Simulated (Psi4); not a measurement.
# PBE/def2-TZVP (core potential) run of SnS (SMILES [S][Sn])

Aim: the vertical singlet–triplet gap of SnS at PBE/def2-TZVP (core potential), from 2 runs. 

Program for the calculation: Psi4 1.11.

28 further runs of the same task are left out: 25 that didn't finish, 3 set aside as unsound or not needed.

### Step 1. The system as given

SnS has 2 atoms, charge 0, and is taken as a singlet. SMILES: `[S][Sn]`. Geometry: the measured bond length.

Bond lengths: S1–Sn2 2.209 Å.

### Step 2. Energy and gradient at PBE/def2-TZVP (core potential)

Contents of ssn.in:

```
memory 1.6 GB

molecule {
  0 1
  S      0.000000     0.000000     0.000000
  Sn     0.000000     0.000000     2.209026
  symmetry c1
  no_reorient
  no_com
}

set basis def2-TZVP
set puream true
set e_convergence 1e-09
set d_convergence 1e-08
set scf_type pk
set dft_radial_points 99
set dft_spherical_points 590

e, wfn = gradient('pbe', return_wfn=True)
oeprop(wfn, 'MULLIKEN_CHARGES', 'QUADRUPOLE', 'MAYER_INDICES', title='PBE')
```

Launch:

```bash
$ psi4 ssn.in ssn.out -n 1
```

ssn.out:

```text
[...]
    !!!  WARNING: ECP capability is in beta. Please check occupations closely.  !!!
[...]
  Running in c1 symmetry.
[...]
  Nuclear repulsion =   84.322401889267027
[...]
  Multiplicity = 1
[...]
  Nalpha       = 19
  Nbeta        = 19
[...]
    Number of basis functions: 87
[...]
   @RKS iter   1:  -612.09844053666507   -8.39130e-01   9.41488e-03 DIIS/ADIIS
[...]
   @RKS iter  12:  -612.38372073671508   -3.85398e-11   7.80410e-09 DIIS
[...]
    Orbital Energies [Eh]
    ---------------------
    Doubly Occupied:
       1A    -88.022476     2A     -7.648267     3A     -5.665683
       4A     -5.665683     5A     -5.665576     6A     -4.910954
       7A     -3.294183     8A     -3.294183     9A     -3.284161
      10A     -0.957152    11A     -0.957152    12A     -0.953515
      13A     -0.949499    14A     -0.949499    15A     -0.605953
      16A     -0.394619    17A     -0.234859    18A     -0.232569
      19A     -0.232569
[...]
  @RKS Final Energy:  -612.38372073671508
   => Energetics <=
    Nuclear Repulsion Energy =             84.3224018892670273
    One-Electron Energy =               -1094.9478901499924177
    Two-Electron Energy =                 441.7937494512485728
    DFT Exchange-Correlation Energy =     -43.5519819272382023
    Empirical Dispersion Energy =           0.0000000000000000
    VV10 Nonlocal Energy =                  0.0000000000000000
    Total Energy =                       -612.3837207367150768
[...]
  -Total Gradient:
     Atom            X                  Y                   Z
    ------   -----------------  -----------------  -----------------
       1        0.000000002306     0.000000000113     0.009664878478
       2       -0.000000002306    -0.000000000113    -0.009665280375
[...]
 Multipole Moments:
 ------------------------------------------------------------------------------------
     Multipole            Electronic (a.u.)      Nuclear  (a.u.)        Total (a.u.)
 ------------------------------------------------------------------------------------
 L = 1.  Multiply by 2.5417464519 to convert [e a0] to [Debye]
 Dipole X            :         -0.0000001            0.0000000           -0.0000001
 Dipole Y            :         -0.0000000            0.0000000           -0.0000000
 Dipole Z            :        -90.6166857           91.8379912            1.2213054
 Magnitude           :                                                    1.2213054
 L = 2.  Multiply by 1.3450342976 to convert [e a0^2] to [Debye ang]
 Quadrupole XX       :        -26.9672895            0.0000000          -26.9672895
 Quadrupole XY       :         -0.0000000            0.0000000           -0.0000000
[...]
  Mulliken Charges: (a.u.)
   Center  Symbol    Alpha    Beta     Spin     Total
       1     S     8.22203  8.22203  0.00000 -0.44407
       2    SN    10.77797 10.77797  0.00000  0.44407
   Total alpha = 19.00000, Total beta = 19.00000, Total charge =  0.00000
  Mayer Bond Indices:
[...]
```

Wall time 8.4 s (1 thread of Intel Xeon 6975P-C (Granite Rapids), shared host); peak memory 0.56 GiB.

### Step 3. The triplet: the energy at UPBE/def2-TZVP (core potential)

Contents of input.json:

```json
{
  "schema_name": "qcschema_input",
  "schema_version": 1,
  "molecule": {
    "schema_name": "qcschema_molecule",
    "schema_version": 2,
    "symbols": ["S", "Sn"],
    "geometry": [0.0, 0.0, 0.0, 0.0, 0.0, 4.17445414],
    "molecular_charge": 0,
    "molecular_multiplicity": 3,
    "fix_symmetry": "c1",
    "fix_com": true,
    "fix_orientation": true
  },
  "driver": "energy",
  "model": {
    "method": "pbe",
    "basis": "def2-TZVP"
  },
  "keywords": {
    "reference": "uks",
    "puream": true,
    "e_convergence": 1e-09,
    "d_convergence": 1e-08,
    "scf_type": "pk",
    "dft_radial_points": 99,
    "dft_spherical_points": 590,
    "maxiter": 200
  }
}
```

Launch:

```bash
$ psi4 --qcschema input.json -n 1 --memory 1600MB
```

stdout:

```text
[...]
    !!!  WARNING: ECP capability is in beta. Please check occupations closely.  !!!
[...]
  Running in c1 symmetry.
[...]
  Nuclear repulsion =   84.322401970380739
[...]
  Multiplicity = 3
[...]
  Nalpha       = 20
  Nbeta        = 18
[...]
    Number of basis functions: 87
[...]
 WARNING: Atomic UHF is not converging! Try casting from a smaller basis or call Rob at CCMST.
   -------------------------
[...]
   @UKS iter   1:  -611.95325164874077   -6.92050e-01   9.46515e-03 ADIIS/DIIS
[...]
   @UKS iter  19:  -612.27798413551125   -2.04636e-12   8.05362e-09 DIIS
[...]
   @S^2 Observed:                2.006208939E+00
[...]
    Orbital Energies [Eh]
    ---------------------
    Alpha Occupied:
       1A    -88.074470     2A     -7.701150     3A     -5.728679
       4A     -5.715350     5A     -5.714065     6A     -4.893959
       7A     -3.278955     8A     -3.271451     9A     -3.271351
      10A     -0.944709    11A     -0.938566    12A     -0.938097
      13A     -0.936037    14A     -0.933515    15A     -0.665005
      16A     -0.409996    17A     -0.307700    18A     -0.271090
      19A     -0.253765    20A     -0.133788
    Alpha Virtual:
      21A     -0.119346    22A     -0.018556    23A      0.069891
      24A      0.077441    25A      0.092952    26A      0.114771
[...]
  @UKS Final Energy:  -612.27798413551125
   => Energetics <=
    Nuclear Repulsion Energy =             84.3224019703807386
    One-Electron Energy =               -1094.3744221390838902
    Two-Electron Energy =                 441.3470641946597084
    DFT Exchange-Correlation Energy =     -43.5730281614677324
    Empirical Dispersion Energy =           0.0000000000000000
    VV10 Nonlocal Energy =                  0.0000000000000000
    Total Energy =                       -612.2779841355112467
[...]
 Multipole Moments:
 ------------------------------------------------------------------------------------
     Multipole            Electronic (a.u.)      Nuclear  (a.u.)        Total (a.u.)
 ------------------------------------------------------------------------------------
 L = 1.  Multiply by 2.5417464519 to convert [e a0] to [Debye]
 Dipole X            :          0.0000003            0.0000000            0.0000003
 Dipole Y            :         -0.0000001            0.0000000           -0.0000001
 Dipole Z            :        -91.7043432           91.8379911            0.1336479
 Magnitude           :                                                    0.1336479
[...]
```

The result, in JSON:

```text
{
 "driver": "energy",
 "model": {
  "method": "pbe",
  "basis": "def2-TZVP"
 },
 "success": true,
 "return_result": -612.2779841355112,
 "properties": {
  "calcinfo_nbasis": 87,
  "calcinfo_nmo": 87,
  "calcinfo_nalpha": 20,
  "calcinfo_nbeta": 18,
  "calcinfo_natom": 2,
  "nuclear_repulsion_energy": 84.32240197038074,
  "return_energy": -612.2779841355112,
  "scf_one_electron_energy": -1094.374422139084,
  "scf_two_electron_energy": 441.3470641946597,
  "scf_xc_energy": -43.57302816146773,
  "scf_dipole_moment": [2.686785585781642e-07, -1.1488093904328063e-07, 0.1336478747837333],
  "scf_total_energy": -612.2779841355112,
  "scf_iterations": 19
 }
}
```

Run time: 7.8 s. Hardware: 1 thread of Intel Xeon 6975P-C (Granite Rapids), shared host; peak memory 0.56 GiB.

### Step 4. What came out

At PBE/def2-TZVP (core potential):

| quantity | value |
| --- | --- |
| singlet: total energy | -612.38372 Eh |
| singlet: dipole moment | 3.10 D |
| singlet: HOMO energy | -6.33 eV |
| singlet: LUMO energy | -3.14 eV |
| singlet: HOMO–LUMO gap | 3.19 eV |
| singlet: largest force on an atom | 0.497 eV/Å |
| triplet: total energy | -612.27798 Eh |
| triplet: dipole moment | 0.34 D |
| triplet: HOMO energy (highest over α and β) | -3.64 eV |
| triplet: ⟨S²⟩ | 2.006 |
| vertical energy of the triplet above the singlet | 2.877 eV |

What this shows: At this shape the triplet lies 2.88 eV (66 kcal/mol) above the singlet. The largest force (singlet) is 0.50 eV/Å: the shape isn't a stationary point for this species at this level.
